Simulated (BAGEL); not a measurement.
# HF/STO-3G (density fitting with qzvpp-jkfit) run of ZnHSF (SMILES [F][Zn][SH])

Aim: the energy change on altering one bond length of ZnHSF at HF/STO-3G (density fitting with qzvpp-jkfit), from 2 runs. 

Program for the calculation: BAGEL 1.2.2.

2 further runs of the same task are left out: 1 that didn't finish, 1 set aside as unsound or not needed.

### Step 1. The molecule

ZnHSF has 4 atoms, charge 0, and is taken as a singlet. As SMILES, `[F][Zn][SH]`. Geometry: relaxed at PBE0-D4/def2-TZVP.

Bond lengths: F1–Zn2 1.747 Å, Zn2–S3 2.141 Å, S3–H4 1.345 Å. Angles: F1–Zn2–S3 179.1°, Zn2–S3–H4 92.7°.

### Step 2. A single-point energy at HF/STO-3G (density fitting with qzvpp-jkfit)

File job.json:

```json
{ "bagel" : [

{
  "title" : "molecule",
  "basis" : "sto-3g",
  "df_basis" : "qzvpp-jkfit",
  "angstrom" : true,
  "geometry" : [
    { "atom" : "F", "xyz" : [   -0.398300,    0.262000,    2.366700 ] },
    { "atom" : "Zn", "xyz" : [   -0.313000,    0.146600,    0.625200 ] },
    { "atom" : "S", "xyz" : [   -0.240000,    0.017700,   -1.511000 ] },
    { "atom" : "H", "xyz" : [    1.006900,   -0.486700,   -1.501200 ] }
  ]
},
{
  "title" : "hf"
},
{
  "title" : "print",
  "file" : "orbitals.molden",
  "orbitals" : true
}

]}
```

The run is started by

```sh
$ BAGEL_NUM_THREADS=1 BAGEL job.json > job.out
```

The program printed:

```text
* using 1 threads per process

  ===============================================================
  ===============================================================

  *** Geometry ***

  { "atom" : "F", "xyz" : [     -0.752678,      0.495108,      4.472415 ] },
  { "atom" : "Zn", "xyz" : [     -0.591484,      0.277034,      1.181457 ] },
  { "atom" : "S", "xyz" : [     -0.453534,      0.033448,     -2.855376 ] },
  { "atom" : "H", "xyz" : [      1.902765,     -0.919730,     -2.836857 ] },

  Number of auxiliary basis functions:      487

  Since a DF basis is specified, we compute 2- and 3-index integrals:
    o Being stored without compression. Storage requirement is 0.004 GB

  Number of basis functions:       33
  Number of electrons      :       56

    * METHOD: MOLECULE                             0.17

  *** RHF ***

  === Nuclear Repulsion ===
   233.5647255770

      * DIIS with orbital gradients will be used.

  === RHF iteration (sto-3g) ===
      0      -2231.80453473          0.10225476           0.03
      1      -2238.25119886          0.10290272           0.03
      2      -2238.60479840          0.14301185           0.03
      3      -2248.28795332          0.03276654           0.03
      4      -2248.56719744          0.02482638           0.02
      5      -2248.60018476          0.02757237           0.02
      6      -2233.84233869          0.14907779           0.02
      7      -2248.83507906          0.01709405           0.03
      8      -2248.98968284          0.01161356           0.03
      9      -2249.04202323          0.00484426           0.03
     10      -2249.05001584          0.00079704           0.03
     11      -2249.05037348          0.00021801           0.03
     12      -2249.05040544          0.00008466           0.03
     13      -2249.05040942          0.00003424           0.02
     14      -2249.05041073          0.00002607           0.02
     15      -2249.05041223          0.00001488           0.02
[... 14 lines of this table left out ...]
     30      -2249.05041304          0.00000009           0.03
     31      -2249.05041304          0.00000006           0.03
     32      -2249.05041304          0.00000005           0.03
     33      -2249.05041304          0.00000004           0.02
     34      -2249.05041304          0.00000003           0.03
     35      -2249.05041304          0.00000002           0.02
     36      -2249.05041304          0.00000001           0.03
     37      -2249.05041304          0.00000001           0.03
    * SCF iteration converged.

    * Permanent dipole moment:
           (   -0.149987,     0.054373,    -0.138801) a.u.

    * METHOD: HF                                   1.07

    * METHOD: PRINT                                0.00

  ===============================================================
```

Run time: 1.4 s. Hardware: 1 thread of Arm Neoverse V1, shared host.

### Step 3. The distorted shape, same level

File hf.json:

```json
{ "bagel" : [

{
  "title" : "molecule",
  "basis" : "sto-3g",
  "df_basis" : "qzvpp-jkfit",
  "angstrom" : true,
  "geometry" : [
    { "atom" : "F", "xyz" : [      -1.395850,       0.665532,       2.358860 ] },
    { "atom" : "Zn", "xyz" : [      -1.310550,       0.550132,       0.617360 ] },
    { "atom" : "S", "xyz" : [      -1.237550,       0.421232,      -1.518840 ] },
    { "atom" : "H", "xyz" : [       1.006900,      -0.486700,      -1.501200 ] }
  ]
},

{
  "title" : "hf",
  "charge" : 0
},

{
  "title" : "print",
  "file" : "orbitals.molden",
  "orbitals" : true
}

]}
```

The run is started by

```sh
$ BAGEL_NUM_THREADS=1 BAGEL hf.json > hf.out
```

The program printed:

```text
* using 1 threads per process

  ===============================================================
  ===============================================================

  *** Geometry ***

  { "atom" : "F", "xyz" : [     -2.637774,      1.257673,      4.457599 ] },
  { "atom" : "Zn", "xyz" : [     -2.476581,      1.039599,      1.166641 ] },
  { "atom" : "S", "xyz" : [     -2.338631,      0.796013,     -2.870192 ] },
  { "atom" : "H", "xyz" : [      1.902765,     -0.919730,     -2.836857 ] },

  Number of auxiliary basis functions:      487

  Since a DF basis is specified, we compute 2- and 3-index integrals:
    o Being stored without compression. Storage requirement is 0.004 GB

  Number of basis functions:       33
  Number of electrons      :       56

    * METHOD: MOLECULE                             0.17

  *** RHF ***

  === Nuclear Repulsion ===
   229.2955107954

      * DIIS with orbital gradients will be used.

  === RHF iteration (sto-3g) ===
      0      -2232.27963726          0.09910391           0.03
      1      -2239.55921252          0.09113672           0.02
      2      -2238.48649455          0.14250660           0.02
      3      -2247.83381156          0.03285996           0.03
      4      -2248.29639694          0.02898448           0.03
      5      -2248.27627737          0.02858604           0.03
      6      -2233.45826276          0.12550344           0.03
      7      -2248.38905964          0.02704112           0.02
      8      -2248.41781113          0.03002923           0.02
      9      -2248.41911049          0.02859980           0.02
     10      -2248.42195997          0.02836656           0.02
     11      -2248.44542733          0.02707902           0.02
     12      -2246.84394003          0.08166148           0.03
     13      -2248.59038243          0.02300103           0.03
     14      -2248.70185774          0.01086974           0.03
     15      -2248.78382091          0.00498182           0.02
[... 34 lines of this table left out ...]
     50      -2248.82381579          0.00000007           0.02
     51      -2248.82381579          0.00000006           0.02
     52      -2248.82381579          0.00000005           0.02
     53      -2248.82381579          0.00000004           0.02
     54      -2248.82381579          0.00000003           0.02
     55      -2248.82381579          0.00000002           0.02
     56      -2248.82381579          0.00000001           0.02
     57      -2248.82381579          0.00000001           0.02
    * SCF iteration converged.

    * Permanent dipole moment:
           (    0.103789,    -0.049903,    -0.171401) a.u.

    * METHOD: HF                                   1.55

    * METHOD: PRINT                                0.00

  ===============================================================
```

Wall time 1.9 s (1 thread of Arm Neoverse V1, shared host).

### Step 4. What came out

Level: HF/STO-3G (density fitting with qzvpp-jkfit).

| quantity | value |
| --- | --- |
| first shape: total energy | -2249.05041 Eh |
| first shape: dipole moment | 0.54 D |
| first shape: HOMO energy | -4.11 eV |
| first shape: LUMO energy | 5.75 eV |
| first shape: HOMO–LUMO gap | 9.86 eV |
| distorted shape: total energy | -2248.82382 Eh |
| distorted shape: dipole moment | 0.52 D |
| distorted shape: HOMO energy | -4.30 eV |
| distorted shape: LUMO energy | 3.02 eV |
| distorted shape: HOMO–LUMO gap | 7.32 eV |
| energy change with the S3–H4 bond stretched from 1.345 to 2.421 Å | 6.166 eV |

One bond (distorted shape) is far stretched, which a spin-restricted single reference describes badly; a broken-symmetry solution may lie lower. With the S3–H4 bond stretched from 1.345 to 2.421 Å the energy rises by 6.17 eV (595 kJ/mol). The first shape isn't relaxed at this level, so the change isn't measured from a minimum. A restricted reference can't describe the breaking bond well at this length. The minimal basis adds a large error of its own.
